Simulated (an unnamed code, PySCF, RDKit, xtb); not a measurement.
# ZnSiPH2: a search for the lowest isomer, part 2 of 2

Only the formula ZnSiPH2 is given (odd number of electrons). Aim: find the structure of lowest free energy at 298.15 K, then its properties.

xtb, the unnamed code and PySCF; isolated molecules.

**12. The ranking**

Energies in kcal/mol from c245a; G adds the thermal terms to the CCSD(T)/def2-SVP + MP2/def2-TZVPP - MP2/def2-SVP energy.

```tsv
label	SMILES	spin	PBE0-D3(BJ)/def2-SVP	HF/def2-SVP	MP2/def2-SVP	CCSD(T)/def2-SVP + MP2/def2-TZVPP - MP2/def2-SVP	G	share at equilibrium	T1
c245a	[SiH2]=[P][Zn]	doublet	0.0	0.0	0.0	0.0	0.0	100.0 %	0.036
c714a	[SiH]=[P][ZnH]	doublet	6.1	10.7	6.3	8.2	6.5	< 0.1 %	0.040
c686	P=[SiH][Zn]	doublet	6.4	4.7	11.1	10.7	9.8	< 0.1 %	0.043
```

Lowest found: c245a, `[SiH2]=[P][Zn]`, a doublet of point group Cs. Bond lengths: P1–Si2 2.063 Å, P1–Zn3 2.380 Å, Si2–H4 1.499 Å, Si2–H5 1.493 Å. Angles: Si2–P1–Zn3 89.1°, P1–Si2–H4 128.3°, P1–Si2–H5 122.9°, H4–Si2–H5 108.8°.

```xyz
5

P    -0.9849    0.2664    0.0159
Si    0.5613    0.3588   -1.3466
Zn   -0.0474    2.1376    1.1492
H     1.7066    1.3243   -1.3876
H     0.6896   -0.5904   -2.4923
```

**13. Density, orbitals and dipole (PBE0/def2-TZVPD)**

input.yaml

```yaml
crystal:
  periodic: [false, false, false]
  atoms:
    - {symbol: P, position_ang: [-0.984853, 0.266375, 0.015900]}
    - {symbol: Si, position_ang: [0.561302, 0.358767, -1.346573]}
    - {symbol: Zn, position_ang: [-0.047419, 2.137607, 1.149151]}
    - {symbol: H, position_ang: [1.706553, 1.324287, -1.387626]}
    - {symbol: H, position_ang: [0.689561, -0.590391, -2.492308]}
basis:
  gaussian:
    orbitals: def2-TZVPD
magnetization:
  spin_polarized: true
  initial_magnetization: 1
hamiltonian:
  xc: {name: PBE0}
output: {forces: true, orbitals: {seedname: orbitals}}
```

Run with:

```console
$ dft run input.yaml --threads 1 --pin off --max-ram 2610MiB --events-out events.jsonl --progress --plain --runs-dir runs
```

The program printed, shortened:

```text
Warning: RAYON_NUM_THREADS=1 ignored (pool sized by the plan → 1); use --threads N
Functional definition: PBE0
  name "PBE0"
[...]
1227 factors; their error is unknown
[...]
mean field -65604.42867465 eV, -2410.9182855144 hartree, gradient 4.6e-5 eV, S^2 0.758697; 2 other end points of the search recorded, 0 dependent functions left out
[...]
reference -65604.42870935 eV, -2410.9182867896 hartree; 31, 30 occupied and 124, 125 virtual orbitals, 1227 factors
Total energy: -65604.42870935 eV, -2410.9182867896 hartree
Atom 0 at    -0.984853     0.266375     0.015900 Å, force     0.116119     0.056552    -0.048702 eV/Å
Atom 1 at     0.561302     0.358767    -1.346573 Å, force     0.032934     0.048115     0.020660 eV/Å
Atom 2 at    -0.047419     2.137607     1.149151 Å, force    -0.019592    -0.086054    -0.074390 eV/Å
Atom 3 at     1.706553     1.324287    -1.387626 Å, force    -0.112272    -0.098545    -0.000102 eV/Å
Atom 4 at     0.689561    -0.590391    -2.492308 Å, force    -0.017189     0.079931     0.102534 eV/Å
Dipole moment:     0.244146     0.150285    -0.068674 e Å
```

It took 17 s on 1 thread of Arm Neoverse V1, shared host.

**14. Frequencies after a tight-binding relaxation (GFN2-xTB)**

start.xyz

```xyz
5
c245a
P     -0.984853     0.266375     0.015900
Si     0.561302     0.358767    -1.346573
Zn    -0.047419     2.137607     1.149151
H      1.706553     1.324287    -1.387626
H      0.689561    -0.590391    -2.492308
```

Run with:

```console
$ xtb start.xyz --gfn 2 --ohess tight --uhf 1
```

The program printed, shortened:

```text
* xtb version 6.7.1
[...]
          :  # basis functions                  26          :
[...]
          :  # electrons                        13          :
[...]
          :  Hamiltonian                  GFN2-xTB          :
[...]
          :  net charge                          0          :
          :  unpaired electrons                  1          :
[...]
   *** convergence criteria satisfied after 19 iterations ***
[...]
   *** GEOMETRY OPTIMIZATION CONVERGED AFTER 10 ITERATIONS ***
[...]
   *** convergence criteria satisfied after 3 iterations ***
[...]
         ::                     SUMMARY                     ::
         :::::::::::::::::::::::::::::::::::::::::::::::::::::
         :: total energy              -5.764661644151 Eh    ::
         :: gradient norm              0.000115117636 Eh/a0 ::
         :: HOMO-LUMO gap              1.296449102587 eV    ::
         ::.................................................::
         :: SCC energy                -5.807252322248 Eh    ::
         :: -> isotropic ES            0.018967748011 Eh    ::
         :: -> anisotropic ES          0.005814672841 Eh    ::
         :: -> anisotropic XC         -0.007266906318 Eh    ::
         :: -> dispersion             -0.004666112152 Eh    ::
         :: repulsion energy           0.042590678097 Eh    ::
         :: add. restraining           0.000000000000 Eh    ::
         :: total charge               0.000000000000 e     ::
         :::::::::::::::::::::::::::::::::::::::::::::::::::::
[...]
         7        1.0000           -0.2926675              -7.9639 (HOMO)
         8                         -0.2450238              -6.6674 (LUMO)
[...]
     #   Z          covCN         q      C6AA      α(0)
     1  15          1.743    -0.351   198.343    26.594
     2  14          2.774     0.366   180.513    29.501
     3  30          0.808     0.172   289.848    40.162
     4   1          0.916    -0.091     5.276     3.593
     5   1          0.919    -0.096     5.423     3.642
[...]
          | TOTAL ENERGY               -5.764661644148 Eh   |
          | TOTAL ENTHALPY             -5.741465219509 Eh   |
          | TOTAL FREE ENERGY          -5.779083229786 Eh   |
          | GRADIENT NORM               0.000115146077 Eh/α |
[...]
```

**15. Electronic excitations (TD-PBE0/def2-SVPD)**

input.py

```python
from pyscf import gto, dft, tdscf

mol = gto.M(
    atom='''
P       -0.984853       0.266375       0.015900
Si       0.561302       0.358767      -1.346573
Zn      -0.047419       2.137607       1.149151
H        1.706553       1.324287      -1.387626
H        0.689561      -0.590391      -2.492308
''',
    basis='def2-svpd',
    verbose=3,
    max_memory=1860,
    charge=0,
    spin=1,
)

mf = dft.UKS(mol)
mf.xc = 'pbe0'
mf = mf.density_fit(auxbasis='def2-universal-jkfit')
mf.grids.level = 2
mf.max_cycle = 100
mf.kernel()
if not mf.converged:
    mf = mf.newton().run(mf.mo_coeff, mf.mo_occ)

e_tot = mf.e_tot
print('E = %.10f Eh' % e_tot)

td = tdscf.TDA(mf)
td.nstates = 5
td.kernel()
td.analyze()
roots = td.e * 27.211386
osc = td.oscillator_strength()
print('state   eV      nm      f')
for i, (w, f) in enumerate(zip(roots, osc), 1):
    print('%3d %9.4f %8.1f %9.5f' % (i, w, 1239.842 / w, f))
```

Run with:

```console
$ OMP_NUM_THREADS=1 python input.py
```

The program printed:

```text
WARN: HOMO -0.154164604782487 >= LUMO -0.154164604782482

converged SCF energy = -2410.45212496955  <S^2> = 0.75788945  2S+1 = 2.0078739
E = -2410.4521249695 Eh
Excitation energies (eV)
[1.9174607  2.3085873  2.70641768 2.9959268  3.28701109]

** Excitation energies and oscillator strengths **
state   eV      nm      f
  1    1.9175    646.6   0.00109
  2    2.3086    537.1   0.00011
  3    2.7064    458.1   0.00273
  4    2.9959    413.8   0.03365
  5    3.2870    377.2   0.04482
```

The roots found:

```tsv
excited state	energy (eV)	strength
1	1.917	0.0011
2	2.309	0.0001
3	2.706	0.0027
4	2.996	0.0336
5	3.287	0.0448
```

**16. The cation at the same geometry (PBE0/def2-TZVPD)**

Changes to input.yaml since step 13:

```diff
@@ -11,7 +11,4 @@
     orbitals: def2-TZVPD
-magnetization:
-  spin_polarized: true
-  initial_magnetization: 1
+total_charge: 1
 hamiltonian:
-  xc: {name: PBE0}
-output: {forces: true, orbitals: {seedname: orbitals}}
+  xc: pbe0
```

Run with:

```console
$ dft run input.yaml --threads 1 --pin off --max-ram 2610MiB --events-out events.jsonl --progress --plain --runs-dir runs
```

The program printed:

```text
Warning: RAYON_NUM_THREADS=1 ignored (pool sized by the plan → 1); use --threads N
Functional definition: PBE0
  name "PBE0"
  parameter a = 0.25
  parameter kappa = 0.804
  parameter beta = 0.06672455060314922
  exchange = (1 - a)*pbe_x(kappa = kappa, mu = beta*pi^2/3) + a*exact_x
  correlation = pbe_c(beta = beta)
1227 factors; their error is unknown
mean field evaluation 1: about -65589.4956 eV, gradient 5.0e1 eV
mean field evaluation 2: about -65546.1051 eV, gradient 1.3e2 eV
mean field evaluation 4: about -65596.6952 eV, gradient 9.5e0 eV
mean field evaluation 8: about -65597.0550 eV, gradient 5.2e-2 eV
mean field -65597.18561654 eV, -2410.6521080383 hartree, gradient 7.6e-5 eV, S^2 0.000000; 0 other end points of the search recorded, 0 dependent functions left out
reference -65597.18564977 eV, -2410.6521092595 hartree; 30, 30 occupied and 125, 125 virtual orbitals, 1227 factors
Total energy: -65597.18564977 eV, -2410.6521092595 hartree
```

Wall time 5.1 s (1 thread of Arm Neoverse V1, shared host).

Difference from the parent: 7.24 eV. Only this spin of the product was run; a higher spin can lie lower.

**17. The anion at the same geometry (PBE0/def2-TZVPD)**

Changes to input.yaml since step 16:

```diff
@@ -11,4 +11,6 @@
     orbitals: def2-TZVPD
-total_charge: 1
+total_charge: -1
+scf:
+  lower_state_search: "off"
 hamiltonian:
-  xc: pbe0
+  xc: {name: PBE0}
```

Run with:

```console
$ dft run input.yaml --threads 1 --pin off --max-ram 2610MiB --events-out events.jsonl --progress --plain --runs-dir runs
```

The program printed, shortened:

```text
Warning: RAYON_NUM_THREADS=1 ignored (pool sized by the plan → 1); use --threads N
Functional definition: PBE0
  name "PBE0"
[...]
1227 factors; their error is unknown
[...]
mean field -65605.67732957 eV, -2410.9641727364 hartree, gradient 2.6e-6 eV, S^2 0.000000; 0 other end points of the search recorded, 0 dependent functions left out
reference -65605.67737052 eV, -2410.9641742412 hartree; 31, 31 occupied and 124, 124 virtual orbitals, 1227 factors
Total energy: -65605.67737052 eV, -2410.9641742412 hartree
Checks for a lower state left out: stability, starts, cluster_reference, orbital_swaps, neighbouring_geometries, increment
```

Run time: 3.6 s. Hardware: 1 thread of Arm Neoverse V1, shared host.

Parent less the species with the added electron: 1.25 eV.

**18. The quartet at the same geometry (PBE0/def2-TZVPD)**

Changes to input.yaml since step 17:

```diff
@@ -9,8 +9,4 @@
 basis:
-  gaussian:
-    orbitals: def2-TZVPD
-total_charge: -1
-scf:
-  lower_state_search: "off"
-hamiltonian:
-  xc: {name: PBE0}
+  gaussian: {orbitals: def2-TZVPD}
+magnetization: {spin_polarized: true, initial_magnetization: 3}
+hamiltonian: {xc: {name: PBE0}}
```

Run with:

```console
$ dft run input.yaml --threads 1 --pin off --max-ram 2610MiB --events-out events.jsonl --progress --plain --runs-dir runs
```

The program printed:

```text
Warning: RAYON_NUM_THREADS=1 ignored (pool sized by the plan → 1); use --threads N
Functional definition: PBE0
  name "PBE0"
  parameter a = 0.25
  parameter kappa = 0.804
  parameter beta = 0.06672455060314922
  exchange = (1 - a)*pbe_x(kappa = kappa, mu = beta*pi^2/3) + a*exact_x
  correlation = pbe_c(beta = beta)
1227 factors; their error is unknown
mean field evaluation 1: about -65599.9338 eV, gradient 2.3e1 eV
mean field evaluation 2: about -65597.5202 eV, gradient 4.3e1 eV
mean field evaluation 4: about -65602.0669 eV, gradient 1.4e0 eV
mean field evaluation 8: about -65602.0804 eV, gradient 6.4e-2 eV
mean field evaluation 16: about -65602.2124 eV, gradient 5.9e-5 eV
mean field -65602.21239894 eV, -2410.8368388843 hartree, gradient 2.1e-5 eV, S^2 3.769088; 2 other end points of the search recorded, 0 dependent functions left out
reference -65602.21243343 eV, -2410.8368401519 hartree; 32, 29 occupied and 123, 126 virtual orbitals, 1227 factors
Total energy: -65602.21243343 eV, -2410.8368401519 hartree
```

It took 15 s on 1 thread of Arm Neoverse V1, shared host.

It lies 2.22 eV above the doublet.

**19. Stability of the SCF solution (PBE0/def2-SVP)**

run.py

```python
from pyscf import gto, dft

mol = gto.M(
    atom=[
    ('P', (-0.984853, 0.266375, 0.015900)),
    ('Si', (0.561302, 0.358767, -1.346573)),
    ('Zn', (-0.047419, 2.137607, 1.149151)),
    ('H', (1.706553, 1.324287, -1.387626)),
    ('H', (0.689561, -0.590391, -2.492308)),
],
    verbose=3,
    max_memory=1860,
    spin=1,
    charge=0,
    basis='def2-svp',
)

mf = dft.UKS(mol, xc='pbe0')
mf = mf.density_fit(auxbasis='def2-universal-jkfit')
mf.grids.level = 3
mf.max_cycle = 100
mf.kernel()
if not mf.converged:
    mf = mf.newton().run(mf.mo_coeff, mf.mo_occ)

etot = mf.e_tot
print('Final energy', etot)
mo_i, mo_e, stable_i, stable_e = mf.stability(internal=True, external=True, return_status=True)
print('stable: internal', stable_i, 'external', stable_e)
```

Run with:

```console
$ OMP_NUM_THREADS=1 python run.py
```

The program printed:

```text
WARN: HOMO -0.152914015485666 >= LUMO -0.152914015485666

converged SCF energy = -2410.43887234474  <S^2> = 0.75789131  2S+1 = 2.0078758
Final energy -2410.4388723447423
<class 'pyscf.df.df_jk.DFUKS'> wavefunction is stable in the internal stability analysis
<class 'pyscf.df.df_jk.DFUKS'> wavefunction is stable in the real -> complex stability analysis
<class 'pyscf.df.df_jk.DFUKS'> wavefunction has an UHF/UKS -> GHF/GKS instability
stable: internal True external False
```

The stability test raises a flag; for an open shell a flag towards a general spinor solution can be the free rotation of the spin.

**20. Results**

What follows sums up all 2 parts.

```
                                                       quantity                                                                     value
                                         lowest structure found                                               [SiH2]=[P][Zn], doublet, Cs
                                                  next finalist                         [SiH]=[P][ZnH], doublet, 6.5 kcal/mol higher in G
                      share at equilibrium, among the finalists                                                                   100.0 %
                                                         funnel  35 starts, 15 minima at GFN2-xTB, 14 screening runs, 6 relaxed, 3 ranked
harmonic wavenumbers, lowest and highest (PBE0-D3(BJ)/def2-SVP)                                                         103 and 2235 cm⁻¹
                            rotational constants, same geometry                                             0.2986, 0.07403, 0.05933 cm⁻¹
                                dipole moment (PBE0/def2-TZVPD)                                                                    1.42 D
           HOMO energy (highest over α and β) (PBE0/def2-TZVPD)                                                                  -5.41 eV
            LUMO energy (lowest over α and β) (PBE0/def2-TZVPD)                                                                  -2.78 eV
                          lowest excitation (TD-PBE0/def2-SVPD)                                                       1.92 eV (f = 0.001)
                   strongest of the states computed, same level                                                       3.29 eV (f = 0.045)
             vertical ionisation energy (to the singlet cation)                                                                   7.24 eV
                                     vertical electron affinity                                                                   1.25 eV
                                  vertical quartet less doublet                                                                  +2.22 eV
```

The lowest structure found is `[SiH2]=[P][Zn]`. Among the finalists first place is clear (6.5 kcal/mol); structures outside the list aren't covered. PBE0-D3(BJ)/def2-SVP, HF/def2-SVP and MP2/def2-SVP already put its bonding pattern lowest among the structures in one piece. One minimum inside the window was never screened. The stability test raises a flag; for an open shell a flag towards a general spinor solution can be the free rotation of the spin. The search is not exhaustive (a finite list of starts, one conformer a finalist), so a lower isomer can't be ruled out.
